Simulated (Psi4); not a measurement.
# AlH2Br (SMILES [AlH2][Br]): a chain of runs, part 2 of 2

Psi4 1.11. Earlier steps stand in the parts before.

## (4) Outcome

This closing draws on all 2 parts.

| quantity | value |
| --- | --- |
| run 1, PBEh-3c/def2-mSVP: total energy at the end | -2816.36580 Eh |
| run 1, PBEh-3c/def2-mSVP: dipole moment | 1.39 D |
| run 1, PBEh-3c/def2-mSVP: HOMO energy | -9.16 eV |
| run 1, PBEh-3c/def2-mSVP: LUMO energy | -1.30 eV |
| run 1, PBEh-3c/def2-mSVP: HOMO–LUMO gap | 7.87 eV |
| run 2, PBEh-3c/def2-mSVP: lowest harmonic wavenumber | 429 cm⁻¹ |
| run 2, PBEh-3c/def2-mSVP: highest harmonic wavenumber | 2042 cm⁻¹ |
| run 2, PBEh-3c/def2-mSVP: zero-point energy | 38.4 kJ/mol |
| run 2, PBEh-3c/def2-mSVP: ideal-gas entropy at 298.15 K (symmetry number 2 as used) | 63.1 cal/(mol K) |

The optimisation (run 1, PBEh-3c/def2-mSVP) took 7 steps and changed the energy by -0.063 eV. All 6 modes (run 2, PBEh-3c/def2-mSVP) are real, so the shape is a minimum at this level.

Cost: of two timed runs behind this (inputs of 4 atoms), the shorter needed 14 s of wall time and the longer 36 s, on one thread of Intel Xeon 6975P-C (Granite Rapids). Launch command of the longer: `psi4 input.in input.out -n 1`. The hosts were shared with other jobs, which can slow a run.
